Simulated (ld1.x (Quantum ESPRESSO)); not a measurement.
**A TM potential for ytterbium, from input to tests**

Task: generate the file, and judge it by its errors in other configurations, its logarithmic derivatives, its ghosts and its cutoff.

Program: ld1.x (Quantum ESPRESSO) 7.5. Reference atom: PBEsol, scalar-relativistic, spherical and spin-unpolarised. All values are calculated.

**1. The design**

Typed settings, in words:

* element: ytterbium (Yb, Z = 70)
* type: norm-conserving Troullier–Martins (Kleinman–Bylander form)
* frozen core: [Xe]
* valence charge: 16
* reference configuration: 4f14 5d0 6s1 6p1
* partial waves: 6s (bound): rc 2.65 bohr; 6p (bound): rc 4.10 bohr; 5d (bound, empty): rc 2.25 bohr; 4f (bound): rc 1.15 bohr
* local potential: all-electron potential smoothed inside 3.20 bohr (lloc = -1)
* core correction: Bessel-smoothed model core inside 1.15 bohr

The outer shells as boxes (Hund's rule for the drawing; the calculation is spin-unpolarised):

```
[Xe] core
4f [↑↓][↑↓][↑↓][↑↓][↑↓][↑↓][↑↓]
5d [  ][  ][  ][  ][  ]
6s [↑ ]
6p [↑ ][  ][  ]
```

An earlier all-electron run gives the scale for the radii.

All-electron outer shells of the reference configuration (PBEsol, scalar-relativistic, ld1.x):

```tsv
shell	level (eV)	outermost node (bohr)	outermost maximum (bohr)
5s	-56.62	0.58	1.07
5p	-29.10	0.62	1.24
6s	-4.82	1.46	3.20
4f	-4.65	–	0.49
6p	-1.79	1.80	4.54
5d	-1.76	0.70	2.02
```

**2. The generation run**

Input file Yb.in:

```
 &input
   title='Yb', zed=70., rel=1, dft='PBESOL', iswitch=3,
   config='[Xe] 4f14 5d0 6s1 6p1',
   nld=4, rlderiv=4.45, eminld=-2.0, emaxld=5.0, deld=0.02
 /
 &inputp
   pseudotype=2, tm=.true., lloc=-1, rcloc=3.20,
   nlcc=.true., new_core_ps=.true., rcore=1.15,
   file_pseudopw='Yb.UPF', file_wfcaegen='ae.wfc', file_wfcncgen='nc.wfc', file_beta='beta', file_chi='chi'
 /
4
6S  1  0   1.00   0.00  2.65  2.65  0.0
6P  2  1   1.00   0.00  4.10  4.10  0.0
5D  3  2   0.00   0.00  2.25  2.25  0.0
4F  4  3  14.00   0.00  1.15  1.15  0.0
 &test
   configts(1)='4f14 5d0 6s1 6p1'
 /
```

On the command line:

```
$ ld1.x < Yb.in > Yb.out
```

The output, Yb.out (without the banner and most projector matrices):

```text
     Program LD1 v.7.5
     --------------------------- All-electron run ----------------------------

     Yb
     scalar relativistic calculation

     atomic number is 70.00
     dft =PBESOL   lsd =0 sic =0 latt =0  beta=0.20 tr2=1.0E-14
     Exchange-correlation= PBESOL
                           (   1   4  10   8   0   0   0)
     mesh =1269 r(mesh) =  99.63413 a.u. xmin = -7.00 dx = 0.01250
     1 Ry =  13.60569312 eV, c = 137.03599908

     n l     nl                  e(Ry)          e(Ha)          e(eV)
     1 0     1S 1( 2.00)     -4499.8590     -2249.9295    -61223.7013
     2 0     2S 1( 2.00)      -762.5038      -381.2519    -10374.3932
     2 1     2P 1( 6.00)      -672.0711      -336.0355     -9143.9929
     3 0     3S 1( 2.00)      -171.9383       -85.9692     -2339.3400
     3 1     3P 1( 6.00)      -144.6839       -72.3419     -1968.5241
     4 0     4S 1( 2.00)       -33.8970       -16.9485      -461.1920
     4 1     4P 1( 6.00)       -24.9515       -12.4757      -339.4823
     3 2     3D 1(10.00)      -111.5029       -55.7514     -1517.0738
     5 0     5S 1( 2.00)        -4.1618        -2.0809       -56.6242
     5 1     5P 1( 6.00)        -2.1387        -1.0693       -29.0978
     4 2     4D 1(10.00)       -13.1841        -6.5920      -179.3782
     4 3     4F 1(14.00)        -0.3416        -0.1708        -4.6481
     5 2     5D 1( 0.00)        -0.1291        -0.0645        -1.7564
     6 0     6S 1( 1.00)        -0.3545        -0.1773        -4.8235
     6 1     6P 1( 1.00)        -0.1317        -0.0658        -1.7914

     final scf error:  1.7E-15 reached in  40 iterations

     Etot =  -28110.659875 Ry,  -14055.329938 Ha, -382465.011746 eV

     Ekin =   30635.987960 Ry,   15317.993980 Ha,  416823.850703 eV
     Encl =  -69203.345862 Ry,  -34601.672931 Ha, -941559.486879 eV
     Eh   =   11033.414029 Ry,    5516.707015 Ha,  150117.245381 eV
     Exc  =    -576.716003 Ry,    -288.358001 Ha,   -7846.620951 eV

     normalization and overlap integrals

     s(1S/1S) =  1.000000  <r> =   0.0197  <r2> =    0.0005  r(max) =   0.0123
     s(2S/2S) =  1.000000  <r> =   0.0833  <r2> =    0.0082  r(max) =   0.0708
     s(2P/2P) =  1.000000  <r> =   0.0742  <r2> =    0.0067  r(max) =   0.0572
     s(3S/3S) =  1.000000  <r> =   0.2168  <r2> =    0.0537  r(max) =   0.1997
     s(3P/3P) =  1.000000  <r> =   0.2163  <r2> =    0.0542  r(max) =   0.1972
     s(4S/4S) =  1.000000  <r> =   0.4880  <r2> =    0.2689  r(max) =   0.4557
     s(4P/4P) =  1.000000  <r> =   0.5184  <r2> =    0.3059  r(max) =   0.4790
     s(3D/3D) =  1.000000  <r> =   0.1961  <r2> =    0.0451  r(max) =   0.1595
     s(5S/5S) =  1.000000  <r> =   1.2078  <r2> =    1.6454  r(max) =   1.0661
     s(5P/5P) =  1.000000  <r> =   1.4475  <r2> =    2.3936  r(max) =   1.2386
     s(4D/4D) =  1.000000  <r> =   0.5602  <r2> =    0.3647  r(max) =   0.4912
     s(4F/4F) =  1.000000  <r> =   0.7879  <r2> =    0.8702  r(max) =   0.4851
     s(5D/5D) =  1.000000  <r> =   3.3248  <r2> =   14.2942  r(max) =   2.0168
     s(6S/6S) =  1.000000  <r> =   3.8223  <r2> =   16.6695  r(max) =   3.2027
     s(6P/6P) =  1.000000  <r> =   5.4647  <r2> =   34.3059  r(max) =   4.5449

     ------------------------ End of All-electron run ------------------------

     --------------------- Generating NC pseudopotential ---------------------

      Generating local potential from pseudized AE potential:
      Matching radius rcloc =   3.2000

      Local pseudo, rcloc= 3.163 Estimated cut-off energy=     2.36 Ry

      Computing core charge for nlcc:

       r > 1.16 : true rho core
      Core charge pseudized with two Bessel functions
      Integrated core pseudo-charge :  12.84

      Wfc   6S  rcut= 2.655  Using Troullier-Martins method

      Wfc   6P  rcut= 4.061  Using Troullier-Martins method

      Wfc   5D  rcut= 2.229  Using Troullier-Martins method

      Wfc   4F  rcut= 1.164  Using Troullier-Martins method

     ------------------- End of pseudopotential generation -------------------

     [... the all-electron block is printed once more ...]


     Computing logarithmic derivative in   4.46056
     Computing logarithmic derivative in   4.46056
     Computing the partial wave expansion
     R is outside the sphere for l=    0 j= 0.00
     R is outside the sphere for l=    1 j= 0.00
     R is outside the sphere for l=    2 j= 0.00
     R is outside the sphere for l=    3 j= 0.00

     ---------------------- Testing the pseudopotential ----------------------

     Yb
     scalar relativistic calculation

     atomic number is 70.00   valence charge is 16.00
     dft =PBESOL   lsd =0 sic =0 latt =0  beta=0.20 tr2=1.0E-14
     mesh =1269 r(mesh) =  99.63413 xmin = -7.00 dx = 0.01250

     n l     nl             e AE (Ry)        e PS (Ry)    De AE-PS (Ry)
     4 3     4F   1(14.00)       -0.34163       -0.34162       -0.00001
     3 2     5D   1( 0.00)       -0.12909       -0.12909       -0.00000
     1 0     6S   1( 1.00)       -0.35452       -0.35452        0.00000
     2 1     6P   1( 1.00)       -0.13167       -0.13167       -0.00000

     eps = 4.6E-15  iter =  9

     Etot =  -28110.659875 Ry,  -14055.329938 Ha, -382465.011746 eV
     Etotps =  -256.694905 Ry,    -128.347452 Ha,   -3492.512097 eV

     Ekin =     522.193135 Ry,     261.096567 Ha,    7104.799545 eV
     Encl =    -475.775547 Ry,    -237.887773 Ha,   -6473.256082 eV
     Ehrt =     238.878506 Ry,     119.439253 Ha,    3250.107640 eV
     Ecxc =     -58.165356 Ry,     -29.082678 Ha,    -791.379987 eV
     (Ecc =     -18.316226 Ry,      -9.158113 Ha,    -249.204951 eV)
     Epseu=    -483.825642 Ry,    -241.912821 Ha,   -6582.783213 eV

     ---------------------- End of pseudopotential test ----------------------
```

Run time: 2.1 s. Hardware: 1 thread of Neoverse-V2, shared host. (Generation and the later configuration tests together.)

Partial waves on a coarse radial grid (AE all-electron, PS pseudo):

```tsv
r (bohr)	4f AE	4f PS	6p AE	6p PS
0.205	0.5585	0.1447	-0.0442	0.0015
0.410	1.1188	0.9807	0.1029	0.0061
0.615	1.0873	1.2862	-0.0015	0.0139
0.820	0.8919	0.9522	-0.1267	0.0250
1.025	0.7019	0.7032	-0.1807	0.0395
1.230	0.5493	0.5493	-0.1717	0.0578
1.435	0.4323	0.4323	-0.1241	0.0798
1.640	0.3432	0.3432	-0.0575	0.1059
1.845	0.2751	0.2751	0.0155	0.1359
2.050	0.2226	0.2226	0.0877	0.1695
2.255	0.1816	0.1816	0.1550	0.2061
2.460	0.1494	0.1494	0.2157	0.2446
2.665	0.1239	0.1239	0.2691	0.2837
2.870	0.1036	0.1036	0.3153	0.3217
3.075	0.0872	0.0872	0.3547	0.3570
3.280	0.0739	0.0739	0.3877	0.3883
3.485	0.0630	0.0630	0.4145	0.4146
3.690	0.0539	0.0539	0.4355	0.4355
3.895	0.0463	0.0463	0.4512	0.4512
4.100	0.0399	0.0399	0.4619	0.4619
4.305	0.0345	0.0345	0.4683	0.4683
4.510	0.0299	0.0299	0.4708	0.4708
4.715	0.0260	0.0260	0.4698	0.4698
4.920	0.0226	0.0226	0.4657	0.4657
5.125	0.0197	0.0197	0.4590	0.4590
5.330	0.0171	0.0171	0.4502	0.4502
```

(Continued in part 2 of 2.)
